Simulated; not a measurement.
# UPBE-QIDH/def2-SVPD (core potential) run of CH2NSn (SMILES N#[C][SnH2])

What is the energy change on altering one bond length of CH2NSn at UPBE-QIDH/def2-SVPD (core potential)? 

The results are computed with an electronic-structure code.

60 further runs of the same task are left out: 60 set aside as unsound or not needed. Runs told in other sessions of the task aren't counted.

**1. The system as given**

The species is CH2NSn (5 atoms), meant as a doublet with charge 0. SMILES: `N#[C][SnH2]`. Geometry: relaxed at PBE0-D4/def2-TZVP.

Bond lengths: N1–C2 1.154 Å, C2–Sn3 2.115 Å, Sn3–H4 1.710 Å, Sn3–H5 1.710 Å. Angles: N1–C2–Sn3 175.8°, C2–Sn3–H4 105.7°, C2–Sn3–H5 105.7°, H4–Sn3–H5 113.6°.

**2. A single-point energy at UPBE-QIDH/def2-SVPD (core potential)**

Input file input.yaml:

```yaml
basis:
  gaussian: {orbitals: def2-SVPD}
crystal:
  periodic: [false, false, false]
  atoms:
    - symbol: "N"
      position_ang: [0.833800, -1.535700, 1.665600]
    - symbol: C
      position_ang: [0.506000, -0.851500, 0.796000]
    - symbol: Sn
      position_ang: [0.009600, 0.331100, -0.886300]
    - symbol: H
      position_ang: [-1.648500, 0.038200, -1.184000]
    - symbol: H
      position_ang: [0.349000, 1.944400, -0.432600]
magnetization: {spin_polarized: true, initial_magnetization: 1}
hamiltonian: {xc: {name: PBE-QIDH}}
correlation: {frozen_orbitals: {C: 1, H: 0, "N": 1, Sn: 4}}
accuracy: high
output: {orbitals: {seedname: orbitals}}
```

Started as:

```sh
$ dft run input.yaml --threads 1 --pin off --max-ram 3480MiB --events-out events.jsonl --progress --plain --runs-dir runs
```

Output:

```text
Warning: RAYON_NUM_THREADS=1 ignored (pool sized by the plan → 1); use --threads N
Functional definition: PBE-QIDH
  name "PBE-QIDH"
  parameter a = 3^(-1/3)
  parameter c = 1/3
  exchange = (1 - a)*pbe_x + a*exact_x
  correlation = (1 - c)*pbe_c + c*(mp2_os + mp2_ss)
1938 factors; integrals over basis functions are off by at most 2.8e-9 eV
mean field evaluation 1: about -8368.4027 eV, gradient 2.3e1 eV
mean field evaluation 2: about -8368.4873 eV, gradient 2.3e1 eV
mean field evaluation 4: about -8371.5190 eV, gradient 3.7e0 eV
mean field evaluation 8: about -8371.6179 eV, gradient 2.3e-1 eV
mean field evaluation 16: about -8371.6191 eV, gradient 5.1e-3 eV
mean field evaluation 32: about -8371.6191 eV, gradient 3.3e-7 eV
mean field -8371.61910712 eV, -307.6513276993 hartree, gradient 9.5e-8 eV, S^2 0.755500; 0 other end points of the search recorded, 0 dependent functions left out
6 core orbitals not correlated: weight in the atoms' cores, before any rotation towards them, 1.000 or more for the frozen orbitals, at most 0.000 for the correlated occupied ones
reference -8371.61910846 eV, -307.6513277487 hartree; 13, 12 occupied and 69, 70 virtual orbitals, 1938 factors
second order -12.35511244 eV of doubles, -0.00000000 eV of singles
Total energy: -8375.73747927 eV, -307.8026750846 hartree
```

Run time: 15 s. Hardware: 1 thread of Arm Neoverse V2, shared host; peak memory 0.38 GiB.

**3. The distorted shape, same level**

Input file run.yaml:

```yaml
crystal:
  periodic: [false, false, false]
  atoms:
    - {symbol: N, position_ang: [1.331276, -1.447822, 1.754918]}
    - {symbol: C, position_ang: [1.003476, -0.763622, 0.885318]}
    - {symbol: Sn, position_ang: [0.507076, 0.418978, -0.796982]}
    - {symbol: H, position_ang: [-1.648500, 0.038200, -1.184000]}
    - {symbol: H, position_ang: [0.846476, 2.032278, -0.343282]}
basis:
  gaussian:
    orbitals: def2-SVPD
magnetization:
  spin_polarized: true
  initial_magnetization: 1
hamiltonian:
  xc: {name: PBE-QIDH}
correlation:
  frozen_orbitals: {C: 1, H: 0, "N": 1, Sn: 4}
accuracy: high
output: {orbitals: {seedname: orbitals}}
```

Started as:

```sh
$ dft run run.yaml --threads 1 --pin off --max-ram 3480MiB --events-out events.jsonl --progress --plain --runs-dir runs
```

Output (excerpt; [...] marks lines left out):

```text
Warning: RAYON_NUM_THREADS=1 ignored (pool sized by the plan → 1); use --threads N
Functional definition: PBE-QIDH
  name "PBE-QIDH"
[...]
1944 factors; integrals over basis functions are off by at most 3.2e-9 eV
[...]
mean field -8370.58106266 eV, -307.6131802692 hartree, gradient 5.7e-8 eV, S^2 0.787793; 2 other end points of the search recorded, 0 dependent functions left out
6 core orbitals not correlated: weight in the atoms' cores, before any rotation towards them, 1.000 or more for the frozen orbitals, at most 0.000 for the correlated occupied ones
reference -8370.58106405 eV, -307.6131803201 hartree; 13, 12 occupied and 69, 70 virtual orbitals, 1944 factors
second order -12.38848762 eV of doubles, -0.00000000 eV of singles
Total energy: -8374.71055992 eV, -307.7649364943 hartree
```

Wall time 19 s (1 thread of Arm Neoverse V2, shared host); peak memory 0.39 GiB.

**4. Results**

Level: UPBE-QIDH/def2-SVPD (core potential), 6 core orbitals frozen.

| quantity | value |
| --- | --- |
| first shape: total energy | -307.80268 Eh |
| first shape: HOMO energy (SCF part's orbitals) (highest over α and β) | -8.75 eV |
| first shape: LUMO energy (SCF part's orbitals) (lowest over α and β) | -2.11 eV |
| first shape: ⟨S²⟩ | 0.756 |
| distorted shape: total energy | -307.76494 Eh |
| distorted shape: HOMO energy (SCF part's orbitals) (highest over α and β) | -8.90 eV |
| distorted shape: LUMO energy (SCF part's orbitals) (lowest over α and β) | -2.43 eV |
| distorted shape: ⟨S²⟩ | 0.788 |
| energy change with the Sn3–H4 bond stretched from 1.710 to 2.223 Å | 1.027 eV |

In words: With the Sn3–H4 bond stretched from 1.710 to 2.223 Å the energy rises by 1.03 eV (24 kcal/mol). The first shape isn't relaxed at this level, so the change isn't measured from a minimum.
